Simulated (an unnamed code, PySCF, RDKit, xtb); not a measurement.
# Solving LiGeSiH3ClF, step by step, part 3 of 3

Only the formula LiGeSiH3ClF is given. Aim: find the structure of lowest free energy at 298.15 K, then its properties.

xtb, the unnamed code and PySCF; isolated molecules. The steps go on from the part before.

### 16 Electronic excitations (TD-CAM-B3LYP/def2-SVPD)

An in-house driver calls PySCF's response routines at TD-CAM-B3LYP/def2-SVPD; it has no typed input.

The log of the run:

```text
coarse grid: 37944 points
cycle   1  E = -2935.4549234726  dE = -7.507e-01  |g| = 7.191e-01  |ddm| = 2.727e+00
cycle   2  E = -2935.3674613799  dE =  8.746e-02  |g| = 1.076e+00  |ddm| = 1.710e+00
cycle   3  E = -2935.5532844415  dE = -1.858e-01  |g| = 9.520e-02  |ddm| = 7.806e-01
cycle   4  E = -2935.5549077957  dE = -1.623e-03  |g| = 3.281e-02  |ddm| = 1.402e-01
cycle   5  E = -2935.5551296185  dE = -2.218e-04  |g| = 3.432e-03  |ddm| = 5.463e-02
cycle   6  E = -2935.5551353517  dE = -5.733e-06  |g| = 1.926e-03  |ddm| = 1.224e-02
final grid: 75280 points
cycle   7  E = -2935.5551610964  dE = -7.781e-07  |g| = 1.637e-03  |ddm| = 5.894e-03
cycle   8  E = -2935.5551612761  dE = -1.797e-07  |g| = 1.473e-03  |ddm| = 3.932e-03
cycle   9  E = -2935.5551616504  dE = -3.743e-07  |g| = 9.138e-05  |ddm| = 1.763e-03
cycle  10  E = -2935.5551616546  dE = -4.227e-09  |g| = 7.159e-05  |ddm| = 2.669e-04
cycle  11  E = -2935.5551616568  dE = -2.120e-09  |g| = 1.229e-05  |ddm| = 2.427e-04
cycle  12  E = -2935.5551616568  dE = -5.275e-11  |g| = 3.163e-06  |ddm| = 2.883e-05
converged SCF energy = -2935.5551616568

Static polarisability (au): isotropic 90.896, principal 74.040 91.858 106.792

Singlet excitations
state   eV       nm        f      main configurations
  1   3.8986    318.0   0.01117   H->L+1 0.64, H->L 0.33
  2   4.4319    279.8   0.00665   H->L+2 0.90
  3   5.0972    243.2   0.03379   H->L 0.60, H->L+1 0.31
  4   5.8330    212.6   0.47976   H->L+3 0.80
  5   6.4160    193.2   0.03308   H->L+6 0.41, H->L+4 0.22, H->L+7 0.10
  6   6.4361    192.6   0.02553   H->L+5 0.74
  7   6.4978    190.8   0.03418   H->L+4 0.55, H->L+6 0.15
  8   6.6302    187.0   0.06259   H-1->L+1 0.31, H-1->L 0.24, H-2->L+1 0.15

Triplet excitations (Tamm-Dancoff, eV): 3.1573 3.6508 4.7380
```

The roots found:

```
excited state  energy (eV)  strength
            1        3.899    0.0112
            2        4.432    0.0066
            3        5.097    0.0338
            4        5.833    0.4798
            5        6.416    0.0331
            6        6.436    0.0255
            7        6.498    0.0342
            8        6.630    0.0626
```

### 17 NMR shieldings (GIAO PBE0/pcSseg-1)

An in-house driver calls PySCF's response routines at GIAO PBE0/pcSseg-1; it has no typed input.

The log of the run:

```text
coarse grid: 37944 points
cycle   1  E = -2934.9783844469  dE = -7.317e-01  |g| = 1.047e+00  |ddm| = 2.511e+00
cycle   2  E = -2934.7387308248  dE =  2.397e-01  |g| = 1.568e+00  |ddm| = 1.750e+00
cycle   3  E = -2935.0913662787  dE = -3.526e-01  |g| = 2.535e-01  |ddm| = 1.119e+00
cycle   4  E = -2935.1003064207  dE = -8.940e-03  |g| = 7.738e-02  |ddm| = 1.836e-01
cycle   5  E = -2935.1010860242  dE = -7.796e-04  |g| = 1.210e-02  |ddm| = 8.869e-02
cycle   6  E = -2935.1011271518  dE = -4.113e-05  |g| = 3.481e-03  |ddm| = 2.280e-02
cycle   7  E = -2935.1011303692  dE = -3.217e-06  |g| = 5.328e-04  |ddm| = 4.517e-03
final grid: 75280 points
cycle   8  E = -2935.1011444421  dE = -7.374e-08  |g| = 6.339e-04  |ddm| = 1.549e-03
cycle   9  E = -2935.1011444132  dE =  2.900e-08  |g| = 7.806e-04  |ddm| = 1.344e-03
cycle  10  E = -2935.1011445080  dE = -9.482e-08  |g| = 1.021e-04  |ddm| = 6.566e-04
cycle  11  E = -2935.1011445097  dE = -1.702e-09  |g| = 1.362e-05  |ddm| = 8.153e-05
cycle  12  E = -2935.1011445097  dE = -3.956e-11  |g| = 2.748e-06  |ddm| = 1.751e-05
converged SCF energy = -2935.1011445097

GIAO shielding tensors (ppm)
atom      isotropic    diamagn.    paramagn.     s11        s22        s33       span
  0 Cl     886.997    1148.200    -261.203    571.212    931.508   1158.270    587.058
  1 F      362.749     473.085    -110.336    225.052    298.333    564.862    339.810
  2 Ge    1053.286    2753.896   -1700.609    512.704   1007.452   1639.703   1126.998
  3 Li      91.927      98.911      -6.984     86.884     94.197     94.699      7.815
  4 Si     423.365     878.368    -455.003    368.447    436.750    464.897     96.450
  5 H       29.692      29.490       0.202     27.470     29.056     32.549      5.080
  6 H       27.282      27.805      -0.523     24.381     24.850     32.615      8.235
  7 H       27.321      27.941      -0.620     24.069     24.698     33.198      9.129
```

Isotropic shieldings (absolute, not shifts):

```
atoms  shielding (ppm)
  Cl1            887.0
   F2            362.7
  Ge3           1053.3
  Li4             91.9
  Si5            423.4
   H6            29.69
   H7            27.28
   H8            27.32
```

### 18 The cation at the same geometry (PBE0/def2-TZVPD)

File input.yaml:

```yaml
crystal:
  periodic: [false, false, false]
  atoms:
    - {symbol: Cl, position_ang: [-0.058328, 2.483603, 0.725454]}
    - {symbol: F, position_ang: [-2.339196, 0.649897, 0.134539]}
    - {symbol: Ge, position_ang: [-1.337208, 0.693621, 1.794697]}
    - {symbol: Li, position_ang: [-1.050998, 1.228444, -0.899394]}
    - {symbol: Si, position_ang: [0.227471, -0.875642, 0.575477]}
    - {symbol: H, position_ang: [0.155795, -0.372855, -0.865407]}
    - {symbol: H, position_ang: [1.680087, -0.841751, 0.923392]}
    - {symbol: H, position_ang: [-0.199952, -2.307332, 0.476135]}
basis:
  gaussian: {orbitals: def2-TZVPD}
hamiltonian: {xc: {name: PBE0}}
magnetization: {spin_polarized: true, initial_magnetization: 1}
total_charge: 1
```

Command:

```bash
dft run input.yaml --threads 2 --pin off --max-ram 4350MiB --events-out events.jsonl --progress --plain --runs-dir runs
```

The log of the run (excerpt; [...] marks lines left out):

```text
Warning: RAYON_NUM_THREADS=2 ignored (pool sized by the plan → 2); use --threads N
[... 2 set-up lines as earlier in the session ...]
[...]
1545 factors; their error is unknown
[...]
mean field -79868.93092876 eV, -2935.1290745261 hartree, gradient 9.4e-6 eV, S^2 0.758004; 0 other end points of the search recorded, 0 dependent functions left out
reference -79868.93098084 eV, -2935.1290764402 hartree; 39, 38 occupied and 188, 189 virtual orbitals, 1545 factors
Total energy: -79868.93098084 eV, -2935.1290764402 hartree
```

Wall time 13 s (2 threads of Arm Neoverse V2, shared host); peak memory 1 GiB.

Difference from the parent: 8.20 eV.

### 19 The anion at the same geometry (PBE0/def2-TZVPD)

input.yaml: that of step 18 with these lines changed.

```diff
@@ -13,4 +13,5 @@
   gaussian: {orbitals: def2-TZVPD}
-hamiltonian: {xc: {name: PBE0}}
+scf: {lower_state_search: "off"}
+total_charge: -1
+hamiltonian: {xc: pbe0}
 magnetization: {spin_polarized: true, initial_magnetization: 1}
-total_charge: 1
```

Command:

```bash
dft run input.yaml --threads 2 --pin off --max-ram 4350MiB --events-out events.jsonl --progress --plain --runs-dir runs
```

The log of the run (excerpt; [...] marks lines left out):

```text
Warning: RAYON_NUM_THREADS=2 ignored (pool sized by the plan → 2); use --threads N
[... 2 set-up lines as earlier in the session ...]
[...]
1545 factors; their error is unknown
[...]
mean field -79877.18629446 eV, -2935.4324536199 hartree, gradient 3.1e-6 eV, S^2 0.751628; 0 other end points of the search recorded, 0 dependent functions left out
reference -79877.18634938 eV, -2935.4324556380 hartree; 40, 39 occupied and 187, 188 virtual orbitals, 1545 factors
Total energy: -79877.18634938 eV, -2935.4324556380 hartree
Checks for a lower state left out: stability, starts, cluster_reference, orbital_swaps, neighbouring_geometries, increment
```

Run time: 12 s. Hardware: 2 threads of Arm Neoverse V2, shared host; peak memory 0.9 GiB.

Parent less the species with the added electron: 0.06 eV.

### 20 The triplet at the same geometry (PBE0/def2-TZVPD)

input.yaml: that of step 19 with these lines changed.

```diff
@@ -13,5 +13,3 @@
   gaussian: {orbitals: def2-TZVPD}
-scf: {lower_state_search: "off"}
-total_charge: -1
-hamiltonian: {xc: pbe0}
-magnetization: {spin_polarized: true, initial_magnetization: 1}
+hamiltonian: {xc: {name: PBE0}}
+magnetization: {spin_polarized: true, initial_magnetization: 2}
```

Command:

```bash
dft run input.yaml --threads 2 --pin off --max-ram 4350MiB --events-out events.jsonl --progress --plain --runs-dir runs
```

The log of the run (excerpt; [...] marks lines left out):

```text
Warning: RAYON_NUM_THREADS=2 ignored (pool sized by the plan → 2); use --threads N
[... 2 set-up lines as earlier in the session ...]
[...]
1545 factors; their error is unknown
[...]
mean field -79874.01584689 eV, -2935.3159418206 hartree, gradient 1.4e-5 eV, S^2 2.006292; 2 other end points of the search recorded, 0 dependent functions left out
reference -79874.01590699 eV, -2935.3159440295 hartree; 40, 38 occupied and 187, 189 virtual orbitals, 1545 factors
Total energy: -79874.01590699 eV, -2935.3159440295 hartree
```

It took 20 s on 2 threads of Arm Neoverse V2, shared host; peak memory 1.1 GiB.

It lies 3.11 eV above the singlet.

### 21 What came out

What follows sums up all 3 parts.

```
                                                        quantity                                                                                value
                                          lowest structure found                                          [H]1[SiH2][Ge]2[F][Li]1[Cl]2 ‡, singlet, C1
                                                   next finalist                    [H]1[Li]2[F][Ge]1[SiH2][Cl]2 ‡, singlet, 4.8 kcal/mol higher in G
                       share at equilibrium, among the finalists                                                                              100.0 %
                                                          funnel  46 starts, 37 minima at GFN2-xTB, 19 screening runs, 5 rescued, 6 relaxed, 3 ranked
harmonic wavenumbers, lowest and highest (B3LYP-D3(BJ)/def2-SVP)                                                                    102 and 2210 cm⁻¹
                             rotational constants, same geometry                                                       0.07707, 0.06063, 0.05072 cm⁻¹
                                 dipole moment (PBE0/def2-TZVPD)                                                                               2.53 D
                                   HOMO energy (PBE0/def2-TZVPD)                                                                             -6.34 eV
                                   LUMO energy (PBE0/def2-TZVPD)                                                                             -1.23 eV
                                 HOMO–LUMO gap (PBE0/def2-TZVPD)                                                                              5.11 eV
                      lowest excitation (TD-CAM-B3LYP/def2-SVPD)                                                                  3.90 eV (f = 0.011)
                    strongest of the states computed, same level                                                                  5.83 eV (f = 0.480)
             lowest triplet excitation, same level, Tamm-Dancoff                                                                              3.16 eV
                                      vertical ionisation energy                                                                              8.20 eV
                                      vertical electron affinity                                                                              0.06 eV
                                   vertical triplet less singlet                                                                             +3.11 eV
```

**Reading.** The lowest structure found is `[H]1[SiH2][Ge]2[F][Li]1[Cl]2` ‡. The margin of 4.8 kcal/mol over the next finalist is beyond the usual error of the last level; it says nothing of structures that weren't ranked. B3LYP-D3(BJ)/def2-SVP, HF/def2-SVP and MP2/def2-SVP already put its bonding pattern lowest among the structures in one piece. The search is not exhaustive (a finite list of starts, one conformer a finalist), so a lower isomer can't be ruled out. Patterns outside the rules of the enumeration were met only by chance. Bonds to the alkali or alkaline-earth atom are largely ionic, and its place along soft bends is ill-defined.

‡ marks the bonded skeleton alone, with all bonds drawn single: no Lewis structure was assigned that passes a check against the bond lengths.
